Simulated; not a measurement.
# CH6OSn: rigid scan of one bond length, by script

Aim: a rigid scan of one bond length, for CH6OSn, run from a script. SMILES: C[O][SnH3].

All numbers are computed with an electronic-structure code, driven from Python. Level of theory: MP2/def2-SVP.

## Step 1: The system

Bond lengths: C1–O2 1.373 Å, O2–Sn3 1.963 Å, C1–H4 1.122 Å, C1–H5 1.083 Å, C1–H6 1.147 Å, Sn3–H7 1.800 Å, Sn3–H8 1.724 Å, Sn3–H9 1.802 Å. Angles: C1–O2–Sn3 105.6°, O2–C1–H4 109.9°, O2–C1–H5 115.6°, O2–C1–H6 112.1°, H4–C1–H5 103.1°, H4–C1–H6 102.9°, H5–C1–H6 112.1°, O2–Sn3–H7 110.2°, O2–Sn3–H8 111.7°, O2–Sn3–H9 111.0°, H7–Sn3–H8 107.3°, H7–Sn3–H9 107.5°, H8–Sn3–H9 109.0°.

The script holds or builds the structure itself.

## Step 2: The script

The input, scan_ch6osn.py:

```python
"""Potential curve of CH6OSn along one bond."""

import warnings

import dft as az
import matplotlib.pyplot as plt
import numpy as np

GEOMETRY = """
C    -0.49190    0.84430   -0.94460
O    -0.88830   -0.41070   -0.55450
Sn    0.37010   -0.94690    0.85410
H    -1.17020    1.22500   -1.75330
H     0.48890    0.90420   -1.39890
H    -0.62860    1.61850   -0.10960
H     2.05690   -0.91290    0.22700
H     0.06100   -2.55060    1.40730
H     0.29060    0.18270    2.25540
"""

warnings.simplefilter("ignore", az.DeckWarning)

geometry = az.Crystal.molecule()
for line in GEOMETRY.strip().splitlines():
    symbol, *xyz = line.split()
    geometry = geometry.atom(symbol, [float(v) for v in xyz])

symbols = [site.symbol for site in geometry.cartesian_sites]
start = np.array([site.position_ang for site in geometry.cartesian_sites])
axis = (start[0] - start[1]) / np.linalg.norm(start[0] - start[1])
moving = [0, 3, 4, 5]
lengths, energies = [1.208, 1.263, 1.318, 1.373, 1.428, 1.483, 1.537, 1.62], []
for length in lengths:
    xyz = start.copy()
    xyz[moving] += (length - np.linalg.norm(start[0] - start[1])) * axis
    point = az.Crystal.molecule()
    for symbol, place in zip(symbols, xyz):
        point = point.atom(symbol, place.tolist())
    model = (
        point.calculation()
        .basis(gaussian="def2-SVP")
        .correlation("mp2")
    )
    summary = model.run(threads=1).report
    energies.append(summary["free_energy_ev"])
    print(f"r = {length:6.3f} A  E = {energies[-1]:.5f} eV  <S^2> = {abs(summary['mean_field']['state']['spin_squared']):.3f}")

# quartic fit about the minimum
fit = np.polynomial.Polynomial.fit(lengths, np.array(energies) - min(energies), 4).convert()
roots = [r.real for r in fit.deriv().roots() if abs(r.imag) < 1e-9 and fit.deriv(2)(r.real) > 0]
r_e = min(roots, key=lambda r: abs(r - lengths[int(np.argmin(energies))]))
print(f"minimum of the fit at {r_e:.4f} A, force constant {fit.deriv(2)(r_e):.2f} eV/A^2")
plt.figure(figsize=(4.5, 3))
plt.plot(lengths, np.array(energies) - min(energies), "o-")
plt.xlabel("bond length (A)")
plt.ylabel("E - E(min) (eV)")
plt.tight_layout()
plt.savefig("scan.png", dpi=100)
```

## Step 3: The run

The run is started by

```sh
python scan_ch6osn.py
```

The program printed:

```text
r =  1.208 A  E = -8975.38934 eV  <S^2> = 0.000
r =  1.263 A  E = -8976.00113 eV  <S^2> = 0.000
r =  1.318 A  E = -8976.36208 eV  <S^2> = 0.000
r =  1.373 A  E = -8976.53735 eV  <S^2> = 0.000
r =  1.428 A  E = -8976.57613 eV  <S^2> = 0.000
r =  1.483 A  E = -8976.51562 eV  <S^2> = 0.000
r =  1.537 A  E = -8976.38672 eV  <S^2> = 0.000
r =  1.620 A  E = -8976.09901 eV  <S^2> = 0.000
minimum of the fit at 1.4185 A, force constant 34.20 eV/A^2
```

It took 11 s on 1 thread of Arm Neoverse V1, shared host; peak memory 0.25 GiB.

## Step 4: Run by run

From the records of these 8 runs:

| run | distance (Å) | energy from run 5 (eV) | iterations in all | CPU time (s) |
| --- | --- | --- | --- | --- |
| 1 | 1.21 | 1.1868 | 14 | 1.2 |
| 2 | 1.26 | 0.5750 | 14 | 1.2 |
| 3 | 1.32 | 0.2141 | 14 | 1.2 |
| 4 | 1.37 | 0.0388 | 14 | 1.2 |
| 5 | 1.43 | 0.0000 | 14 | 1.2 |
| 6 | 1.48 | 0.0605 | 14 | 1.2 |
| 7 | 1.54 | 0.1894 | 14 | 1.2 |
| 8 | 1.62 | 0.4771 | 14 | 1.2 |

## Step 5: Outcome

| quantity | value |
| --- | --- |
| bond length at the fit's minimum | 1.4185 Å |
| runs compared | 8 |
| range of energy | 1.187 eV |
| lowest point, distance (Å) | 1.43 |

The curve has its lowest point inside the range, at 1.43. The ends stand 1.19 and 0.477 eV above it. The distance scanned is the script's pair 1, 0. Notes:
- The rest of the molecule is held rigid at a force-field or estimated start geometry, and the basis set is modest; single-reference methods fail as a bond breaks.
- def2 sets replace the cores of elements past krypton by effective core potentials.
- The orbitals are restricted, so S² is zero by construction.
- S² is that of the Hartree-Fock reference.
